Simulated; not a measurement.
# ZrSi2O6: what a guessed cell relaxes into, part 2 of 2

The task: take a trial cell of ZrSi2O6 to zero force and stress.

DFT PBE, scalar-relativistic, plane waves, PAW. Earlier steps stand in the parts before.

## (4) Full relaxation

The end of the coarse run is made exact in the group found at a tolerance of 0.06 Å and reduced to its primitive cell.

Contents of input.yaml:

```yaml
crystal:
  lattice:
    - [-1.6864006625, 1.6864006625, 7.2528077856]
    - [1.6864006625, -1.6864006625, 7.2528077856]
    - [1.6864006625, 1.6864006625, -7.2528077856]
  atoms:
    - { symbol: Zr, position: [0.0, 0.0, 0.0] }
    - { symbol: Si, position: [0.6706453602, 0.6706453602, 0.0] }
    - { symbol: Si, position: [0.3293546398, 0.3293546398, 0.0] }
    - { symbol: O, position: [0.75, 0.25, 0.5] }
    - { symbol: O, position: [0.4073568763, 0.9073568763, 0.5] }
    - { symbol: O, position: [0.0926431237, 0.5926431237, 0.5] }
    - { symbol: O, position: [0.9073568763, 0.4073568763, 0.5] }
    - { symbol: O, position: [0.5926431237, 0.0926431237, 0.5] }
    - { symbol: O, position: [0.25, 0.75, 0.5] }
basis:
  ecutwfc: 420
kpoints:
  mp_grid: { grid: [14, 14, 14] }
hamiltonian:
  xc: pbe
scf:
  occupations: { method: gaussian, width: 0.02 }
output:
  forces: true
  stress: true
  eigenvalues: true
relax:
  adjacent_minimum: "off"
  f_tol: 0.01
  max_steps: 80
  cell: { stress_tol: 0.05 }
```

Command:

```bash
$ dft run input.yaml --threads 1 --pin off --max-ram 2560MiB --backend cpu --events-out ev --progress --plain --runs-dir out
```

Output:

```text
Warning: RAYON_NUM_THREADS=1 ignored (pool sized by the plan → 1); use --threads N
basis.fft_grid_basis auto: the FFT boxes are laid along the combinations [[1, 0, 1], [0, 1, 1], [0, 0, 1]] of the cell's own vectors, 3.373, 3.373 and 7.635 Å long. The dense box has 24×24×54 points. Along the cell's own vectors, as sized, it would have 54×54×54, 5.06 times as many. Of the 16 symmetry operations that the crystal satisfies within crystal.symmetry.tolerance (time reversal apart; of a slab, those that keep its plane) the dense box along the cell's own vectors carries 16, and the one as laid loses 12 of those. basis.fft_grid_basis: typed keeps the cell's own vectors: state it where this run's energies or levels are differenced outside the engine with another run's, or held beside a run that keeps those vectors.
Engine: dft, x86_64-unknown-linux-gnu
Pseudopotentials: kind: paw
Pseudopotential: Zr, paw, valence charge 12, recommended cutoff 420 eV (normal), Zr.paw
Pseudopotential: Si, paw, valence charge 4, recommended cutoff 420 eV (normal), Si.paw
Pseudopotential: O, paw, valence charge 6, recommended cutoff 420 eV (normal), O.paw
Functional definition: PBE
  parameter kappa = 0.804
  parameter beta = 0.06672455060314922
  exchange = pbe_x(kappa = kappa, mu = beta*pi^2/3)
  correlation = pbe_c(beta = beta)
Crystal: 9 atoms, lattice volume = 82.506 Å³
Basis set: ecut = 420 eV, 1629 PW (Γ), FFT grids on a1+a3, a2+a3, a3, exchange–correlation on 48×48×108 points (8 copies of the dense FFT grid, shifted against one another)
Bands: 37, of which v1, the nominal top of the filled ones, is band 28 counted from 1 (27 counted from 0)
Symmetry: 16 space group operations
Space group: I4/mmm (ITA 139), of the structure as read, at distance tolerance 4.4e-5 Å
k-points: 244 of 2744
Non-local potential: Zr, projectors of the file, l = 0: 3, l = 1: 2, l = 2: 2, l = 3: 2
Non-local potential: Si, projectors of the file, l = 0: 2, l = 1: 2, l = 2: 2
Non-local potential: O, projectors of the file, l = 0: 2, l = 1: 2, l = 2: 1
PAW form: soft (Blöchl's): semilocal exchange-correlation on the pseudo side does not see the compensation charge
PAW one-centre angular grid: Zr, 590 points (default); XC on 64 Gauss nodes
PAW one-centre angular grid: Si, 110 points (default); XC on 64 Gauss nodes
PAW one-centre angular grid: O, 110 points (default); XC on 64 Gauss nodes
Initial density: superposition of atomic densities (neutral atoms: chi_scale 0, normalization atom), corrected by the library's trained network
Initial wavefunctions: pseudopotential atomic-orbital guess
Functional: x = pbe(κ = 0.804, μ = 0.2195149727645171), c = pbe(β = 0.06672455060314922)
SCF iter   1: F=—  HF=-8863.035597 eV  |F-HF|=—  |Δ(HF+E_count)|=         —  Δρ=6.98e-3  dr2=4.99e-2  ethr=1.77e-3  ⟨swp⟩=6.0  Hψ=39998  notcnv=0  defer=7
preconditioner: auto → Resta (q_TF=auto, 2.558 Å⁻¹)  ε∞=4.8  [insulator: Δε(μ)=0.416 eV  Ē_g=15.431 eV  σ=0.020 eV  W_gap=1.00  n_scr=20 (ndim 8)  ℏωp=30.0 eV  f_vac=0.010  D(μ)=0.00/eV (n_scr^D=0)  ε∞_Penn≈4.8]
SCF iter   2: F=—  HF=-8863.025885 eV  |F-HF|=—  |Δ(HF+E_count)|=   9.71e-3  Δρ=2.90e-3  dr2=5.87e-3  ethr=8.91e-5  ⟨swp⟩=2.3  Hψ=15340  notcnv=0  defer=1057
SCF iter   3: F=—  HF=-8863.026205 eV  |F-HF|=—  |Δ(HF+E_count)|=   3.20e-4  Δρ=1.33e-3  dr2=1.47e-3  ethr=1.05e-5  ⟨swp⟩=2.2  Hψ=12423  notcnv=0  defer=1057
SCF iter   4: F=—  HF=-8863.026617 eV  |F-HF|=—  |Δ(HF+E_count)|=   4.12e-4  Δρ=3.14e-4  dr2=1.12e-4  ethr=2.62e-6  ⟨swp⟩=2.0  Hψ=13007  notcnv=0  defer=1057
SCF iter   5: F=—  HF=-8863.026686 eV  |F-HF|=—  |Δ(HF+E_count)|=   6.98e-5  Δρ=2.41e-4  dr2=3.61e-5  ethr=2.00e-7  ⟨swp⟩=2.0  Hψ=12934  notcnv=0  defer=1057
SCF iter   6: F=—  HF=-8863.026740 eV  |F-HF|=—  |Δ(HF+E_count)|=   5.31e-5  Δρ=5.93e-5  dr2=2.35e-6  ethr=6.44e-8  ⟨swp⟩=2.0  Hψ=13824  notcnv=0  defer=1057
SCF iter   7: F=-8863.026742 eV  HF=-8863.026742 eV  |F-HF|=1.19e-7  |Δ(HF+E_count)|=   2.40e-6  Δρ=1.01e-5  dr2=9.66e-8  ethr=1.79e-10  ⟨swp⟩=8.5  Hψ=45683  notcnv=0
SCF 1 converged in 7 iterations: F = -8863.026742 eV  dr2 = 9.66e-8
relax step   1: F+E_penalty+E_count = -8863.02674203 eV  Δ(F+E_penalty+E_count) = +0.000e0 eV  max|allowed force component| = 7.237e-4 eV/Å  Δτ_max = 0.0000 Å  P = -0.015 GPa  Ω = 82.506 Å³  (7 SCF iters, dr2 threshold 1.00e-7 eV, accepted)
Initial density: handed on by an earlier stage of this run
Initial wavefunctions: pseudopotential atomic-orbital guess (no wavefunctions were taken with the density)
iter 1 solved again at ethr=3.76e-8 eV; its pass at ethr=3.10e-3 eV (dr2=2.10e-5 eV) is discarded
SCF iter   1: F=—  HF=-8863.026684 eV  |F-HF|=—  |Δ(HF+E_count)|=         —  Δρ=1.10e-5  dr2=1.02e-7  ethr=3.76e-8  ⟨swp⟩=3.1  Hψ=67546  notcnv=0
preconditioner: auto → Resta (q_TF=auto, 2.558 Å⁻¹)  ε∞=4.8  [insulator: Δε(μ)=0.342 eV  Ē_g=15.373 eV  σ=0.020 eV  W_gap=1.00  n_scr=20 (ndim 8)  ℏωp=30.0 eV  f_vac=0.012  D(μ)=0.00/eV (n_scr^D=0)  ε∞_Penn≈4.8]
SCF iter   2: F=—  HF=-8863.026742 eV  |F-HF|=—  |Δ(HF+E_count)|=   5.77e-5  Δρ=7.22e-6  dr2=4.96e-8  ethr=1.82e-10  ⟨swp⟩=2.3  Hψ=16088  notcnv=0
SCF iter   3: F=—  HF=-8863.026742 eV  |F-HF|=—  |Δ(HF+E_count)|=   5.73e-8  Δρ=3.82e-6  dr2=1.47e-8  ethr=8.86e-11  ⟨swp⟩=2.1  Hψ=13059  notcnv=0
SCF iter   4: F=—  HF=-8863.026742 eV  |F-HF|=—  |Δ(HF+E_count)|=   1.93e-8  Δρ=1.92e-6  dr2=3.08e-9  ethr=2.62e-11  ⟨swp⟩=2.0  Hψ=15167  notcnv=0
SCF iter   5: F=—  HF=-8863.026742 eV  |F-HF|=—  |Δ(HF+E_count)|=  6.20e-10  Δρ=1.21e-6  dr2=9.68e-10  ethr=5.51e-12  ⟨swp⟩=2.1  Hψ=12318  notcnv=0
SCF iter   6: F=—  HF=-8863.026742 eV  |F-HF|=—  |Δ(HF+E_count)|=  3.62e-10  Δρ=5.56e-7  dr2=1.82e-10  ethr=1.73e-12  ⟨swp⟩=2.0  Hψ=13125  notcnv=0
SCF iter   7: F=-8863.026742 eV  HF=-8863.026742 eV  |F-HF|=3.64e-12  |Δ(HF+E_count)|=  1.82e-12  Δρ=2.02e-7  dr2=2.18e-11  ethr=1.00e-12  ⟨swp⟩=4.6  Hψ=29089  notcnv=0
SCF 2 converged in 7 iterations: F = -8863.026742 eV  dr2 = 2.18e-11
relax step   2: F+E_penalty+E_count = -8863.02674206 eV  Δ(F+E_penalty+E_count) = -3.201e-8 eV  max|allowed force component| = 6.878e-4 eV/Å  Δτ_max = 0.0000 Å  P = -0.015 GPa  Ω = 82.506 Å³  stress off target by 2.41e-2 GPa  SCF on the basis re-selected at this cell (its energy is not comparable with the rows above)  (7 SCF iters)
basis re-selected at this cell: Δ(F+E_penalty+E_count) = -3.201e-8 eV, ΔP = +0.000 GPa vs the last step (what re-selecting the basis moved, of the pressure what is left beyond the Pulay correction that the steps carried, after the strain that the cell walked since its last selection, with what the two solves' SCF thresholds leave and, on support functions, any second-order correction that the steps lacked; it is no measure of the basis error at this ecutwfc). This SCF's stress stands 2.41e-2 GPa from its target on what of the cell is left free (relax.cell.stress_tol is 5.00e-2 GPa) and its largest allowed force component is 6.88e-4 eV/Å (relax.f_tol is 1.00e-2 eV/Å): within both
SCF converged after 7 iterations
Free energy (F): -8863.026742 eV
Harris-Foulkes:  -8863.026742 eV  (|F-HF|=3.64e-12)
Internal energy: -8863.026742 eV  (E = F + TS)
E sigma→0 (E₀):  -8863.026742 eV
Fermi energy:    11.630074 eV
--- Per-component energies (eV) ---
  E_band       = 22.820542
  E_kinetic    = 1488.755964
  E_local      = -2474.011962  (includes V_loc(G=0)·N_el)
  E_nonlocal   = 403.536891
  E_hartree    = 880.328176
  E_xc         = -720.495493
  E_vxc        = -858.199330  (∫ρ·V_xc dr)
  E_paw        = -4926.202975  (= ΣΔE_a)
  E_vpaw       = -297.932374  (= ΣTr[D̂ρ^β])
  E_aug_tail   = 0.014902  (compensation charges beyond the density's cutoff)
  E_ewald      = -3514.952246
  E_smearing   = -0.000000  (= −TS)
  E_closure    = -0.000000  (closes the sum)
  Σ components = -8863.026742   (vs F -8863.026742, Δ=0.00e0)
--- Forces (eV/Å), atoms counted from 1 ---
  atom   1  Zr     0.00000000    -0.00000000     0.00000000
  atom   2  Si     0.00000000    -0.00000000     0.00068781
  atom   3  Si     0.00000000     0.00000000    -0.00068781
  atom   4  O     -0.00000000     0.00000000     0.00000000
  atom   5  O      0.00000000    -0.00000000     0.00058537
  atom   6  O      0.00000000    -0.00000000    -0.00058537
  atom   7  O      0.00000000     0.00000000     0.00058537
  atom   8  O      0.00000000     0.00000000    -0.00058537
  atom   9  O     -0.00000000    -0.00000000     0.00000000
  max |Σ_I F_I| component: 1.66e-18 eV/Å
--- Stress (GPa, compression-positive) ---
       -0.010887       0.000000       0.000000
        0.000000      -0.010887       0.000000
       -0.000000      -0.000000      -0.024131
  P = ⅓ Tr σ = -0.0153 GPa (-0.153 kbar)
--- Band table (eV; the first three rows and the last of 244) ---
  k-point 0: bands = ["-36.8852", "-15.3296", "-14.8740", "-14.8740", "-9.5012", "-7.5559", "-7.2814", "-5.7425", "-5.5636", "-4.4658", "3.3214", "4.5322", "4.5322", "4.9098", "5.9676", "6.1293", "6.1293", "6.1655", "6.1655", "9.5452", "9.8854", "9.8854", "9.9070", "9.9070", "9.9653", "10.0107", "10.8320", "10.8320", "11.8006", "13.5140", "15.1763", "15.3369", "16.9223", "17.4056", "18.7010", "18.7438", "18.7438"]
  k-point 1: bands = ["-36.8817", "-15.3076", "-14.9119", "-14.9067", "-9.4108", "-7.4670", "-7.2619", "-5.8515", "-5.5835", "-4.5601", "3.3218", "4.4282", "4.7965", "4.9719", "5.7257", "5.9147", "6.1344", "6.3920", "6.5469", "9.2771", "9.3794", "9.4157", "9.7716", "10.0375", "10.1170", "10.1279", "10.3927", "10.8640", "12.2088", "13.8477", "15.2459", "15.4730", "17.2325", "17.7034", "18.4367", "18.5670", "18.6784"]
  k-point 2: bands = ["-36.8720", "-15.2462", "-15.0129", "-14.9968", "-9.1511", "-7.2125", "-7.2032", "-6.1370", "-5.6399", "-4.8094", "3.2520", "4.2310", "4.8707", "5.5366", "5.5629", "5.6432", "6.0376", "7.0205", "7.2073", "8.0479", "8.5864", "9.0801", "9.3611", "9.6193", "10.2234", "10.2578", "10.2766", "10.9396", "12.9898", "14.6348", "14.9737", "16.0211", "18.0374", "18.1612", "18.2644", "18.3824", "18.5932"]
  k-point 243: bands = ["-36.8852", "-15.3318", "-14.8740", "-14.8740", "-9.2354", "-8.4088", "-6.6258", "-5.9689", "-5.0354", "-4.7907", "2.4999", "4.8267", "4.8267", "5.2049", "5.2049", "6.9013", "6.9013", "6.9310", "6.9800", "7.3873", "7.8897", "9.4482", "9.4482", "10.4449", "10.4449", "10.6494", "10.6494", "11.4158", "12.7739", "13.5589", "14.8871", "15.3380", "16.8096", "17.3073", "17.7369", "17.7369", "18.4535"]
--- Relaxed structure (1 steps of the walk, 1 accepted, 1 SCFs on fresh bases) ---
  F+E_penalty+E_count = -8863.02674206 eV   max|allowed force component| = 6.878e-4 eV/Å   (the final SCF, on the basis selected at the relaxed cell)
  cell:  # Å, volume = 82.5064 Å³
    - [-1.6864006625, 1.6864006625, 7.2528077856]
    - [1.6864006625, -1.6864006625, 7.2528077856]
    - [1.6864006625, 1.6864006625, -7.2528077856]
  atoms:
    - { symbol: Zr, position: [0.0, 0.0, 0.0] }
    - { symbol: Si, position: [0.6706453601999999, 0.6706453601999999, 0.0] }
    - { symbol: Si, position: [0.32935463979999996, 0.32935463979999996, 0.0] }
    - { symbol: O, position: [0.7499999999999999, 0.25, 0.5] }
    - { symbol: O, position: [0.40735687629999995, 0.9073568762999998, 0.5] }
    - { symbol: O, position: [0.09264312370000004, 0.5926431236999999, 0.49999999999999994] }
    - { symbol: O, position: [0.9073568762999998, 0.40735687629999995, 0.5] }
    - { symbol: O, position: [0.5926431236999999, 0.09264312370000004, 0.49999999999999994] }
    - { symbol: O, position: [0.25, 0.7499999999999999, 0.5] }
```

Wall time 2.8 min (1 thread of AMD EPYC (Zen 3), shared host); peak memory 0.79 GiB.

Relaxation path:

| step | energy from step 1 (eV/cell) | largest force component (eV/Å) | pressure (GPa) | volume (Å³) |
| --- | --- | --- | --- | --- |
| 1 | 0.0000 | 0.0007 | -0.02 | 82.51 |
| 2 | 0.0000 | 0.0007 | -0.02 | 82.51 |

Step 1 is the start. Step 2 repeats the geometry before it on a plane-wave basis chosen anew for that cell, so its energy need not be comparable with the rows above.

Lengths and angles in the start's conventional setting:

|  | before | after | change |
| --- | --- | --- | --- |
| a (Å) | 3.373 | 3.373 | 0.0 % |
| b (Å) | 3.373 | 3.373 | 0.0 % |
| c (Å) | 14.506 | 14.506 | 0.0 % |
| volume (Å³/atom) | 9.17 | 9.17 | 0.0 % |
| shortest distance (Å) | 2.031 | 2.031 | 0.0 % |
| space group (0.01 Å) | I4/mmm | I4/mmm | same |

Forces and stress were held to the start's 16 operations: a distortion of lower symmetry was not tested.

## (5) Outcome

What follows sums up all 2 parts. Changes of volume or cell count from the first structure of part 1.

```
                                                              quantity                                                                       value
                                symmetry at the end (tolerance 0.02 Å)                                                space group I4/mmm (No. 139)
                                                     conventional cell  a = 3.373 Å, b = 3.373 Å, c = 14.506 Å, α = 90.00°, β = 90.00°, γ = 90.00°
                                                                volume                                                                9.17 Å³/atom
energy over the elements (uncorrected; H, N, O, F and Cl as molecules)                                                               -1.97 eV/atom
                                                       gap on the mesh                                                                     0.34 eV
```

In words: The space group I4/mmm (No. 139) is kept, and the volume per atom shrinks by 18.9 % from the first guess. A negative formation energy is needed for stability but isn't enough; other structures and compounds were not set against it here. No finished test with a distortion of lower symmetry is shown, so the end may be a saddle point.
